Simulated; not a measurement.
# MoW3Se8: the cell at several levels of theory

This is a trial cell built on a prototype, not taken from a measured structure, and it needn't be the compound's ground state.

Program: an electronic-structure code. PAW datasets, plane waves, zero pressure. The structure was generated, not taken from experiment, and needn't be the ground state; spin polarisation is off.

### 1 Starting point

It is orthorhombic, Pmm2 (No. 25); a = 3.302 Å, b = 13.662 Å, c = 5.719 Å in the conventional setting, 21.50 Å³ an atom. Around W lie 6 Se at 2.52 Å; around Mo lie 6 Se at 2.52 Å; around Se lie 3 W at 2.52 Å; around Se lie 1 W at 2.52 Å and 2 Mo at 2.52 Å.

The structure in full:

Space group Pmm2 (No. 25). a = 3.302 Å, b = 13.662 Å, c = 5.719 Å, α = 90.00°, β = 90.00°, γ = 90.00°
```
atom  site  symmetry       x       y       z
   W    1b       mm2  0.0000  0.5000  0.8333
  Mo    1c       mm2  0.5000  0.0000  0.6667
  Se    2h       m..  0.5000  0.6210  0.6667
  Se    2g       m..  0.0000  0.1210  0.8333
   W    1d       mm2  0.5000  0.5000  0.3333
   W    1a       mm2  0.0000  0.0000  0.1667
  Se    2g       m..  0.0000  0.6210  0.1667
  Se    2h       m..  0.5000  0.1210  0.3333
```

### 2 PBE-D3(BJ): cell and atoms

The input, input.yaml:

```yaml
crystal:
  lattice:
    - [3.3018242, 0.0, 0.0]
    - [0.0, 13.66225719, 0.0]
    - [0.0, 0.0, 5.71892727]
  atoms:
    - { symbol: W, position: [0.0, 0.5, 0.83333334] }
    - { symbol: Mo, position: [0.5, 0.0, 0.66666666] }
    - { symbol: Se, position: [0.5, 0.62100079, 0.66666666] }
    - { symbol: Se, position: [0.0, 0.12100079, 0.83333334] }
    - { symbol: Se, position: [0.5, 0.37899921, 0.66666666] }
    - { symbol: Se, position: [0.0, 0.87899921, 0.83333334] }
    - { symbol: W, position: [0.5, 0.5, 0.33333333] }
    - { symbol: W, position: [0.0, 0.0, 0.16666666] }
    - { symbol: Se, position: [0.0, 0.62100079, 0.16666666] }
    - { symbol: Se, position: [0.5, 0.12100079, 0.33333333] }
    - { symbol: Se, position: [0.0, 0.37899921, 0.16666666] }
    - { symbol: Se, position: [0.5, 0.87899921, 0.33333333] }
kpoints:
  mp_grid: { grid: [8, 2, 4] }
hamiltonian:
  xc: pbe
  dispersion: d3bj
scf:
  occupations: { method: fermi_dirac, width: 0.02 }
relax:
  f_tol: 0.005
  cell: {}
```

The program printed:

```text
Engine: dft, x86_64-unknown-linux-gnu
Pseudopotentials: kind: paw
Pseudopotential: W, paw, valence charge 14, recommended cutoff 420 eV (normal), W.paw
Pseudopotential: Mo, paw, valence charge 14, recommended cutoff 420 eV (normal), Mo.paw
Pseudopotential: Se, paw, valence charge 16, recommended cutoff 420 eV (normal), Se.paw
Functional definition: PBE
  parameter kappa = 0.804
  parameter beta = 0.06672455060314922
  exchange = pbe_x(kappa = kappa, mu = beta*pi^2/3)
  correlation = pbe_c(beta = beta)
Crystal: 12 atoms, lattice volume = 257.983 Å³
Basis set: ecut = 420 eV, 5057 PW (Γ), exchange–correlation on 48×192×80 points (8 copies of the dense FFT grid, shifted against one another)
Bands: 111, of which v1, the nominal top of the filled ones, is band 92 counted from 1 (91 counted from 0)
Symmetry: 4 space group operations
Space group: Pmm2 (ITA 25), of the structure as read, at distance tolerance 6.4e-5 Å
k-points: 30 of 64 (time reversal used)
Non-local potential: W, projectors of the file, l = 0: 3, l = 1: 2, l = 2: 2, l = 3: 1
Non-local potential: Mo, projectors of the file, l = 0: 3, l = 1: 2, l = 2: 2, l = 3: 1
Non-local potential: Se, projectors of the file, l = 0: 2, l = 1: 2, l = 2: 3, l = 3: 1
PAW form: soft (Blöchl's): semilocal exchange-correlation on the pseudo side does not see the compensation charge
PAW one-centre angular grid: W, 590 points (default); XC on 64 Gauss nodes
PAW one-centre angular grid: Mo, 590 points (default); XC on 64 Gauss nodes
PAW one-centre angular grid: Se, 590 points (default); XC on 64 Gauss nodes
Initial density: superposition of atomic densities (neutral atoms: chi_scale 0, normalization atom), corrected by the library's trained network
Initial wavefunctions: pseudopotential atomic-orbital guess
Functional: x = pbe(κ = 0.804, μ = 0.2195149727645171), c = pbe(β = 0.06672455060314922)
SCF iter   1: F=—  HF=-79875.353500 eV  |F-HF|=—  |Δ(HF+E_count)|=         —  Δρ=4.67e-3  dr2=3.94e-2  ethr=1.77e-3  ⟨swp⟩=6.0  Hψ=11611  notcnv=0  defer=15
preconditioner: auto → Resta (q_TF=auto, 2.579 Å⁻¹)  ε∞=6.1  [insulator: Δε(μ)=1.170 eV  Ē_g=8.700 eV  σ=0.020 eV  W_gap=1.00  n_scr=76 (ndim 8)  ℏωp=19.6 eV  f_vac=0.121  D(μ)=0.00/eV (n_scr^D=0)  ε∞_Penn≈6.1]
SCF iter   2: F=—  HF=-79875.368518 eV  |F-HF|=—  |Δ(HF+E_count)|=   1.50e-2  Δρ=2.76e-3  dr2=1.41e-2  ethr=2.14e-5  ⟨swp⟩=2.0  Hψ=5177  notcnv=0  defer=300
SCF iter   3: F=—  HF=-79875.374125 eV  |F-HF|=—  |Δ(HF+E_count)|=   5.61e-3  Δρ=1.69e-3  dr2=8.32e-3  ethr=7.64e-6  ⟨swp⟩=2.2  Hψ=4073  notcnv=0  defer=300
SCF iter   4: F=—  HF=-79875.375645 eV  |F-HF|=—  |Δ(HF+E_count)|=   1.52e-3  Δρ=2.99e-4  dr2=5.92e-4  ethr=4.52e-6  ⟨swp⟩=2.1  Hψ=4071  notcnv=0  defer=300
SCF iter   5: F=—  HF=-79875.375667 eV  |F-HF|=—  |Δ(HF+E_count)|=   2.28e-5  Δρ=1.60e-4  dr2=1.55e-4  ethr=3.22e-7  ⟨swp⟩=2.0  Hψ=3793  notcnv=0  defer=300
SCF iter   6: F=—  HF=-79875.375677 eV  |F-HF|=—  |Δ(HF+E_count)|=   9.19e-6  Δρ=7.20e-5  dr2=3.61e-5  ethr=8.42e-8  ⟨swp⟩=2.0  Hψ=4148  notcnv=0  defer=300
SCF iter   7: F=—  HF=-79875.376277 eV  |F-HF|=—  |Δ(HF+E_count)|=   6.00e-4  Δρ=3.22e-5  dr2=3.45e-6  ethr=1.96e-8  ⟨swp⟩=2.0  Hψ=5978  notcnv=0  defer=298
SCF iter   8: F=—  HF=-79875.376279 eV  |F-HF|=—  |Δ(HF+E_count)|=   2.04e-6  Δρ=1.58e-5  dr2=1.73e-6  ethr=1.88e-9  ⟨swp⟩=2.0  Hψ=5430  notcnv=0  defer=298
SCF iter   9: F=—  HF=-79875.376279 eV  |F-HF|=—  |Δ(HF+E_count)|=   7.76e-8  Δρ=5.71e-6  dr2=1.70e-7  ethr=9.39e-10  ⟨swp⟩=2.0  Hψ=5421  notcnv=0  defer=298
SCF iter  10: F=-79875.376279 eV  HF=-79875.376279 eV  |F-HF|=3.92e-8  |Δ(HF+E_count)|=   7.94e-8  Δρ=3.93e-6  dr2=8.95e-8  ethr=5.43e-11  ⟨swp⟩=4.0  Hψ=10754  notcnv=0
SCF 1 converged in 10 iterations: F = -79875.376279 eV  dr2 = 8.95e-8
relax step   1: F+E_penalty+E_count = -79875.37627885 eV  Δ(F+E_penalty+E_count) = +0.000e0 eV  max|allowed force component| = 5.361e-1 eV/Å  Δτ_max = 0.0000 Å  P = +0.220 GPa  Ω = 257.983 Å³  (10 SCF iters, dr2 threshold 1.00e-7 eV, accepted)
[... from here on, the SCF cycles and remarks between the steps are left out ...]
relax step   2: F+E_penalty+E_count = -79875.32529094 eV  Δ(F+E_penalty+E_count) = +5.099e-2 eV  max|allowed force component| = 6.612e-1 eV/Å  Δτ_max = 0.1892 Å  P = +0.643 GPa  Ω = 230.896 Å³  energy of the carried Pulay correction = +4.612e-3 eV  (9 SCF iters, dr2 threshold 1.20e-6 eV, rejected (line search))
relax step   3: F+E_penalty+E_count = -79875.53259674 eV  Δ(F+E_penalty+E_count) = -1.563e-1 eV  max|allowed force component| = 2.362e-2 eV/Å  Δτ_max = 0.0759 Å  P = -1.309 GPa  Ω = 249.775 Å³  energy of the carried Pulay correction = +1.345e-3 eV  (15 SCF iters, accepted)
relax step   4: F+E_penalty+E_count = -79875.59858829 eV  Δ(F+E_penalty+E_count) = -6.599e-2 eV  max|allowed force component| = 3.999e-2 eV/Å  Δτ_max = 0.0441 Å  P = -0.340 GPa  Ω = 242.062 Å³  energy of the carried Pulay correction = +2.650e-3 eV  (9 SCF iters, dr2 threshold 1.20e-6 eV, accepted)
relax step   5: F+E_penalty+E_count = -79875.60782450 eV  Δ(F+E_penalty+E_count) = -9.236e-3 eV  max|allowed force component| = 8.697e-3 eV/Å  Δτ_max = 0.0478 Å  P = +0.408 GPa  Ω = 235.274 Å³  energy of the carried Pulay correction = +3.832e-3 eV  (8 SCF iters, dr2 threshold 1.20e-6 eV, accepted)
relax step   6: F+E_penalty+E_count = -79875.61350821 eV  Δ(F+E_penalty+E_count) = -5.684e-3 eV  max|allowed force component| = 6.053e-3 eV/Å  Δτ_max = 0.0205 Å  P = -0.052 GPa  Ω = 238.376 Å³  energy of the carried Pulay correction = +3.288e-3 eV  (8 SCF iters, dr2 threshold 1.20e-6 eV, accepted)
relax step   7: F+E_penalty+E_count = -79875.61376346 eV  Δ(F+E_penalty+E_count) = -2.553e-4 eV  max|allowed force component| = 2.295e-3 eV/Å  Δτ_max = 0.0030 Å  P = -0.004 GPa  Ω = 237.959 Å³  energy of the carried Pulay correction = +3.361e-3 eV  (8 SCF iters, dr2 threshold 3.14e-8 eV, accepted)
relax step   8: F+E_penalty+E_count = -79875.61064616 eV  Δ(F+E_penalty+E_count) = +3.117e-3 eV  max|allowed force component| = 2.302e-3 eV/Å  Δτ_max = 0.0000 Å  P = -0.006 GPa  Ω = 237.959 Å³  stress off target by 1.46e-2 GPa  SCF on the basis re-selected at this cell (its energy is not comparable with the rows above)  (7 SCF iters)
basis re-selected at this cell: Δ(F+E_penalty+E_count) = +3.117e-3 eV, ΔP = -0.002 GPa vs the last step (what re-selecting the basis moved, of the pressure what is left beyond the Pulay correction that the steps carried, after the strain that the cell walked since its last selection, with what the two solves' SCF thresholds leave and, on support functions, any second-order correction that the steps lacked; it is no measure of the basis error at this ecutwfc). The dense FFT grid was sized anew with the basis: this SCF ran on 24×90×40 points, the steps before it on 24×96×40, so part of this shift can come from that change (see relax.cell in the input reference). This SCF's stress stands 1.46e-2 GPa from its target on what of the cell is left free (relax.cell.stress_tol is 5.00e-2 GPa) and its largest allowed force component is 2.30e-3 eV/Å (relax.f_tol is 5.00e-3 eV/Å): within both
SCF converged after 7 iterations
Free energy (F): -79875.610646 eV
Harris-Foulkes:  -79875.610646 eV  (|F-HF|=8.73e-11)
Internal energy: -79875.610646 eV  (E = F + TS)
E sigma→0 (E₀):  -79875.610646 eV
Fermi energy:    13.622382 eV
--- Per-component energies (eV) ---
  E_band       = -3271.529979
  E_kinetic    = 2750.205922
  E_local      = -22360.587374  (includes V_loc(G=0)·N_el)
  E_nonlocal   = -4617.390485
  E_hartree    = 10732.591417
  E_xc         = -1823.563324
  E_vxc        = -1738.608504  (∫ρ·V_xc dr)
  E_paw        = -44180.817034  (= ΣΔE_a)
  E_vpaw       = 1229.672435  (= ΣTr[D̂ρ^β])
  E_aug_tail   = -0.004902  (compensation charges beyond the density's cutoff)
  E_ewald      = -20370.330081
  E_disp       = -5.714784  (pairwise vdW)
  E_smearing   = -0.000000  (= −TS)
  E_closure    = 0.000000  (closes the sum)
  Σ components = -79875.610646   (vs F -79875.610646, Δ=0.00e0)
--- Forces (eV/Å), atoms counted from 1 ---
  atom   1  W      0.00000000     0.00000000    -0.00045333
  atom   2  Mo     0.00000000     0.00000000     0.00091431
  atom   3  Se    -0.00000000    -0.00000088     0.00013864
  atom   4  Se     0.00000000     0.00202864    -0.00123681
  atom   5  Se    -0.00000000     0.00000088     0.00013864
  atom   6  Se     0.00000000    -0.00202864    -0.00123681
  atom   7  W      0.00000000     0.00000000     0.00011215
  atom   8  W      0.00000000     0.00000000     0.00230217
  atom   9  Se     0.00000000     0.00007253     0.00004799
  atom  10  Se     0.00000000     0.00067249    -0.00038757
  atom  11  Se     0.00000000    -0.00007253     0.00004799
  atom  12  Se     0.00000000    -0.00067249    -0.00038757
  max |Σ_I F_I| component: 1.94e-7 eV/Å
--- Stress (GPa, compression-positive) ---
       -0.003084       0.000000       0.000000
        0.000000      -0.014586       0.000000
        0.000000       0.000000      -0.000813
  P = ⅓ Tr σ = -0.0062 GPa (-0.062 kbar)
--- Band table (eV; the first three rows and the last of 30) ---
  k-point 0: bands = ["-61.0713", "-61.0224", "-61.0114", "-47.9885", "-34.6552", "-34.6550", "-34.6533", "-34.6529", "-34.6414", "-34.6412", "-34.6387", "-34.6384", "-34.6347", "-34.6343", "-34.6343", "-34.6337", "-34.6336", "-34.6334", "-34.6296", "-34.6292", "-34.6267", "-34.6267", "-34.6229", "-34.6215", "-34.6117", "-34.6111", "-34.6107", "-34.6091", "-34.6087", "-34.6082", "-34.6080", "-34.6079", "-34.6077", "-34.6071", "-34.6071", "-34.6067", "-34.6061", "-34.6060", "-34.5963", "-34.5954", "-34.5943", "-34.5941", "-34.5932", "-34.5918", "-25.4137", "-25.3574", "-25.3418", "-25.3154", "-25.2650", "-25.2498", "-25.2294", "-25.1733", "-25.1730", "-22.1390", "-22.0944", "-22.0061", "-2.0542", "-1.6862", "-0.9586", "-0.4305", "0.0450", "0.2110", "0.2416", "0.3875", "6.0675", "6.3874", "6.7960", "7.4380", "7.5600", "7.7767", "8.2893", "9.1104", "9.4831", "9.8842", "10.0108", "10.5312", "10.6068", "10.6084", "10.6299", "10.6309", "10.8184", "11.6708", "11.6744", "11.7632", "11.7657", "11.7870", "11.8891", "11.9632", "12.0234", "12.2070", "12.3226", "13.2073", "15.0182", "15.3152", "15.4207", "15.7126", "15.7412", "15.8081", "15.8865", "15.9015", "15.9088", "15.9112", "16.1167", "16.1414", "16.1584", "16.8510", "17.2560", "17.4321", "17.5364", "17.7509", "18.0839"]
[... 3 lines left out ...]
--- Relaxed structure (7 steps of the walk, 6 accepted, 1 SCFs on fresh bases) ---
  F+E_penalty+E_count = -79875.61064616 eV   max|allowed force component| = 2.302e-3 eV/Å   (the final SCF, on the basis selected at the relaxed cell)
  cell:  # Å, volume = 237.9586 Å³
    - [3.278742681112018, 0.0, 0.0]
    - [0.0, 12.77721579036245, 0.0]
    - [0.0, 0.0, 5.680124412356582]
  atoms:
    - { symbol: W, position: [-6.197484911254325e-35, 0.5, 0.8333143961011972] }
    - { symbol: Mo, position: [0.5, 5.290498036098451e-21, 0.6675803001867913] }
    - { symbol: Se, position: [0.5, 0.6318395576142203, 0.6666682351949832] }
    - { symbol: Se, position: [3.1716540428183902e-34, 0.13141462199437964, 0.8330484936512255] }
    - { symbol: Se, position: [0.5, 0.36816044238577944, 0.6666682351949832] }
    - { symbol: Se, position: [2.5519055516929583e-35, 0.8685853780056201, 0.8330484936512255] }
    - { symbol: W, position: [0.5, 0.5, 0.3333598420861854] }
    - { symbol: W, position: [-6.197484911254325e-35, 5.290498036098451e-21, 0.16564936923200135] }
    - { symbol: Se, position: [-6.197484911254325e-35, 0.6318413967117865, 0.16661434434436076] }
    - { symbol: Se, position: [0.5, 0.1312860784614128, 0.33371695800634293] }
    - { symbol: Se, position: [-1.822789679780684e-35, 0.3681586032882133, 0.16661434434436076] }
    - { symbol: Se, position: [0.5, 0.8687139215385872, 0.33371695800634293] }
```

Run time: 20 s. Hardware: 1 × NVIDIA H100 80GB HBM3 with 2 threads of AMD EPYC 7R13 (Zen 3), shared host; peak host memory 1.3 GiB.

Step by step:

```
step  energy change (meV/atom)  largest force (eV/Å)  pressure (GPa)  volume (Å³/atom)
   1                       0.0                0.5361            0.22            21.499
  2*                       4.2                0.6612            0.64            19.241
   3                     -13.0                0.0236           -1.31            20.815
   4                     -18.5                0.0400           -0.34            20.172
   5                     -19.3                0.0087            0.41            19.606
   6                     -19.8                0.0061           -0.05            19.865
   7                     -19.8                0.0023            0.00            19.830
   8                     -19.5                0.0023           -0.01            19.830
```

A star marks a trial step that the optimiser took back.

Step 8 solves the same cell on a plane-wave basis chosen anew, so the energy can jump there without a move.

The table lists every geometry solved, with passes on a fresh basis, whose energies don't compare exactly with the rows above.

|  | before | after | change |
| --- | --- | --- | --- |
| a (Å) | 3.302 | 3.279 | -0.70 % |
| b (Å) | 13.662 | 12.777 | -6.48 % |
| c (Å) | 5.719 | 5.680 | -0.68 % |
| volume (Å³/atom) | 21.499 | 19.830 | -7.76 % |
| shortest distance (Å) | 2.523 | 2.528 | +0.17 % |
| space group | Pmm2 | Pmm2 | same |

(Part 1 of 2 ends here.)
